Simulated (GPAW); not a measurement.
Crystal: SiO.

```
Si O
1.0
     0.00000    2.43364    2.43364
     2.43364    0.00000    2.43364
     2.43364    2.43364    0.00000
Si O
1 1
Direct
  0.75000 0.75000 0.75000
  0.00000 0.00000 0.00000
```

The cell was built by a generator and needn't be a form met in nature.

* Program: GPAW 26.7.0
* Task: relaxation of cell and atoms
* Functional: PBE
* Dispersion: D3(BJ)+ATM
* Potentials or basis: GPAW PAW data sets (gpaw-data 1.2.1)
* Cutoff: 800 eV
* Basis: pw
* k mesh: 9 × 9 × 9
* Occupations: fermi-dirac, width 0.05 eV
* Spin: no spin polarisation

At the start: pressure 6.4 GPa; volume 14.41 Å³/atom.

Q: Where does the relaxation end?

A: Over 5 steps the energy falls by 11.3 meV/atom and the volume is 14.91 Å³/atom (+3.4 %); space group F-43m (No. 216, to 0.05 Å).

Step by step:
| step | energy change (eV) | largest force (eV/Å) | pressure (GPa) | volume (Å³) |
| --- | --- | --- | --- | --- |
| 1 | 0.0000 | 0.0000 | 6.40 | 28.83 |
| 2 | -0.0128 | 0.0000 | 4.65 | 29.18 |
| 3 | -0.0199 | 0.0000 | -2.27 | 30.20 |
| 4 | -0.0226 | 0.0000 | -0.22 | 29.86 |
| 5 | -0.0225 | 0.0000 | 0.03 | 29.82 |

Final structure:
```cif
data_structure
_symmetry_space_group_name_H-M 'P 1'
_symmetry_Int_Tables_number 1
_cell_length_a 3.4808
_cell_length_b 3.4808
_cell_length_c 3.4808
_cell_angle_alpha 60.000
_cell_angle_beta 60.000
_cell_angle_gamma 60.000
_cell_volume 29.82
loop_
_atom_site_label
_atom_site_type_symbol
_atom_site_fract_x
_atom_site_fract_y
_atom_site_fract_z
_atom_site_occupancy
Si1 Si 0.75000 0.75000 0.75000 1
O1 O 0.00000 0.00000 0.00000 1
```

Caveat: the real-space grid changes only in steps as the cell moves; pairwise dispersion overbinds metals, which lowers pressure and volume.

The GPAW run behind this (2 atoms in its input) took 71 s of wall time on one thread of Arm Neoverse V1. The host was shared with other jobs.
